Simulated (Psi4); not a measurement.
# C2H4BrCl (1-bromo-1-chloroethane) at DSD-PBEP86/cc-pVDZ (density fitting for correlation)

What is the energy change on altering one bond length of C2H4BrCl (1-bromo-1-chloroethane) at DSD-PBEP86/cc-pVDZ (density fitting for correlation)? 

The results are computed with Psi4 1.11.

2 further runs of the same task are left out: 2 set aside as unsound or not needed.

## Step 1: The structure to begin with

C2H4BrCl: 8 atoms, total charge 0, spin state singlet. SMILES: `CC(Cl)Br`. The coordinates come from a PBE0-D4/def2-TZVP relaxation.

Bond lengths: C1–C2 1.503 Å, C2–Cl3 1.770 Å, C2–Br4 1.948 Å, C1–H5 1.090 Å, C1–H6 1.091 Å, C1–H7 1.092 Å, C2–H8 1.086 Å. Some angles: C1–C2–Cl3 111.2°, C1–C2–Br4 110.6°, Cl3–C2–Br4 110.6°, C1–C2–H8 112.9°, Cl3–C2–H8 106.6°, Br4–C2–H8 104.7°, C2–C1–H5 110.7°, C2–C1–H6 109.8°, C2–C1–H7 109.4°, H5–C1–H6 109.0°.

## Step 2: A single-point energy at DSD-PBEP86/cc-pVDZ (density fitting for correlation)

Input file c2h4brcl.xyz:

```xyz
8
C2H4BrCl
C      0.165300     0.812500     0.022800
C     -0.091600    -0.665200     0.116100
Cl     1.308100    -1.595600    -0.439400
Br    -1.682700    -1.150500    -0.897800
H      0.352400     1.105700    -1.010200
H     -0.699500     1.363100     0.396600
H      1.039500     1.067300     0.626000
H     -0.299600    -0.994300     1.130100
```

Input file run_ase.py:

```python
import numpy as np
from ase.calculators.psi4 import Psi4
from ase.io import read

mol = read('c2h4brcl.xyz')
calc = Psi4(atoms=mol, method='dsd-pbep86', basis='cc-pVDZ', memory='1600MB', num_threads=1, charge=0, multiplicity=1, label='psi4-calc')
calc.psi4.set_options({'puream': True, 'e_convergence': 1e-09, 'd_convergence': 1e-08, 'scf_type': 'pk', 'dft_radial_points': 99, 'dft_spherical_points': 590, 'num_frozen_docc': 16})
mol.calc = calc

print(f'energy: {mol.get_potential_energy():.6f} eV')
```

Launch:

```console
$ python run_ase.py
```

psi4-calc.dat:

```text
[...]
  Running in c1 symmetry.
[...]
  Nuclear repulsion =  318.354949500093767
[...]
  Multiplicity = 1
[...]
  Nalpha       = 34
  Nbeta        = 34
[...]
    Number of basis functions: 93
[...]
   @RKS iter   1: -3111.06982903986591   -1.64442e+00   6.51855e-03 DIIS/ADIIS
[...]
   @RKS iter  11: -3111.22408909924388   -1.59162e-11   8.08166e-09 DIIS
[...]
    Orbital Energies [Eh]
    ---------------------
    Doubly Occupied:
       1A   -487.562983     2A   -103.685386     3A    -64.275135
       4A    -57.784776     5A    -57.782667     6A    -57.782635
       7A    -10.992101     8A    -10.887289     9A    -10.186683
      10A     -9.465431    11A     -7.752368    12A     -7.746498
      13A     -7.746359    14A     -7.151978    15A     -7.141644
      16A     -7.141501    17A     -3.017288    18A     -3.013221
      19A     -3.013096    20A     -3.002738    21A     -3.002733
      22A     -1.087511    23A     -0.964682    24A     -0.911286
      25A     -0.759539    26A     -0.606147    27A     -0.572475
      28A     -0.543683    29A     -0.496162    30A     -0.476874
      31A     -0.410763    32A     -0.405853    33A     -0.373692
      34A     -0.370084
[...]
  @RKS Final Energy: -3111.22408909924388
   => Energetics <=
    Nuclear Repulsion Energy =            318.3549495000937668
    One-Electron Energy =               -4956.6422165779804345
    Two-Electron Energy =                1564.4435524517027716
    DFT Exchange-Correlation Energy =     -37.3803744730600158
    Empirical Dispersion Energy =           0.0000000000000000
    VV10 Nonlocal Energy =                  0.0000000000000000
    Total Energy =                      -3111.2240890992438835
[...]
 Multipole Moments:
 ------------------------------------------------------------------------------------
     Multipole            Electronic (a.u.)      Nuclear  (a.u.)        Total (a.u.)
 ------------------------------------------------------------------------------------
 L = 1.  Multiply by 2.5417464519 to convert [e a0] to [Debye]
 Dipole X            :         -9.9180340            9.9704151            0.0523811
 Dipole Y            :         -7.2798246            7.9326166            0.6527919
 Dipole Z            :         -5.2021950            5.7524128            0.5502177
 Magnitude           :                                                    0.8553483
[...]
```

The script printed:

```text
energy: -84668.692994 eV
```

Run time: 37 s. Hardware: 1 thread of Intel Xeon Platinum 8375C at 2.90GHz (Ice Lake), shared host; peak memory 1.2 GiB.

## Step 3: The distorted shape

Input file c2h4brcl.xyz:

```xyz
8
C2H4BrCl
C      0.473583     2.585759    -0.089161
C     -0.091600    -0.665200     0.116100
Cl     1.308100    -1.595600    -0.439400
Br    -1.682700    -1.150500    -0.897800
H      0.660683     2.878959    -1.122161
H     -0.391217     3.136359     0.284639
H      1.347783     2.840559     0.514039
H     -0.299600    -0.994300     1.130100
```

Input file c2h4brcl.py:

```python
import psi4

psi4.set_memory('1600 MB')
psi4.set_num_threads(1)
psi4.set_output_file('run.log', False)

with open('c2h4brcl.xyz') as f:
    atoms = ''.join(f.readlines()[2:])
geom = psi4.geometry('0 1\n' + atoms + 'symmetry c1\nno_reorient\nno_com')

options = {'puream': True, 'e_convergence': 1e-09, 'd_convergence': 1e-08, 'scf_type': 'pk', 'dft_radial_points': 99, 'dft_spherical_points': 590, 'num_frozen_docc': 16}
psi4.set_options(options)

E, wfn = psi4.energy('dsd-pbep86/cc-pVDZ', molecule=geom, return_wfn=True)
print('E =', round(E, 9))
```

Launch:

```console
$ python c2h4brcl.py
```

run.log:

```text
[...]
  Running in c1 symmetry.
[...]
  Nuclear repulsion =  279.062271350198216
[...]
  Multiplicity = 1
[...]
  Nalpha       = 34
  Nbeta        = 34
[...]
    Number of basis functions: 93
[...]
   @RKS iter   1: -3110.58025014568375   -1.94434e+00   8.45979e-03 DIIS/ADIIS
[...]
   @RKS iter  13: -3110.99131943903922   -7.27596e-12   7.54086e-09 DIIS
[...]
    Orbital Energies [Eh]
    ---------------------
    Doubly Occupied:
       1A   -487.566178     2A   -103.690811     3A    -64.277875
       4A    -57.787534     5A    -57.785514     6A    -57.785355
       7A    -11.003937     8A    -10.945907     9A    -10.190756
      10A     -9.467591    11A     -7.756320    12A     -7.750782
      13A     -7.750387    14A     -7.153924    15A     -7.144039
      16A     -7.143411    17A     -3.019251    18A     -3.015530
      19A     -3.014846    20A     -3.004965    21A     -3.004950
      22A     -1.060664    23A     -0.947377    24A     -0.871439
      25A     -0.764349    26A     -0.554199    27A     -0.540216
      28A     -0.539656    29A     -0.505191    30A     -0.464592
      31A     -0.403947    32A     -0.382019    33A     -0.368763
      34A     -0.267725
[...]
  @RKS Final Energy: -3110.99131943903922
   => Energetics <=
    Nuclear Repulsion Energy =            279.0622713501982162
    One-Electron Energy =               -4878.0096550995222060
    Two-Electron Energy =                1525.2608592008175492
    DFT Exchange-Correlation Energy =     -37.3047948905329108
    Empirical Dispersion Energy =           0.0000000000000000
    VV10 Nonlocal Energy =                  0.0000000000000000
    Total Energy =                      -3110.9913194390396711
[...]
 Multipole Moments:
 ------------------------------------------------------------------------------------
     Multipole            Electronic (a.u.)      Nuclear  (a.u.)        Total (a.u.)
 ------------------------------------------------------------------------------------
 L = 1.  Multiply by 2.5417464519 to convert [e a0] to [Debye]
 Dipole X            :         62.5787719          -62.4502574            0.1285145
 Dipole Y            :         91.7865011          -90.7215353            1.0649658
 Dipole Z            :         72.0917681          -71.6670110            0.4247571
 Magnitude           :                                                    1.1537273
[...]
```

The script printed:

```text
E = -3111.321460508
```

Wall time 31 s (1 thread of Intel Xeon Platinum 8375C at 2.90GHz (Ice Lake), shared host); peak memory 1 GiB.

## Step 4: Summary of results

At DSD-PBEP86/cc-pVDZ (density fitting for correlation), 16 core orbitals frozen:

| quantity | value |
| --- | --- |
| first shape: total energy | -3111.51710 Eh |
| first shape: HOMO energy (SCF part's orbitals) | -10.07 eV |
| first shape: LUMO energy (SCF part's orbitals) | 2.00 eV |
| first shape: HOMO–LUMO gap (SCF part's orbitals) | 12.07 eV |
| distorted shape: total energy | -3111.32146 Eh |
| distorted shape: HOMO energy (SCF part's orbitals) | -7.29 eV |
| distorted shape: LUMO energy (SCF part's orbitals) | -2.45 eV |
| distorted shape: HOMO–LUMO gap (SCF part's orbitals) | 4.84 eV |
| energy change with the C1–C2 bond stretched from 1.503 to 3.306 Å | 5.324 eV |

With the C1–C2 bond stretched from 1.503 to 3.306 Å the energy rises by 5.32 eV (123 kcal/mol). The first shape isn't relaxed at this level, so the change isn't measured from a minimum. A restricted reference can't describe the breaking bond well at this length.
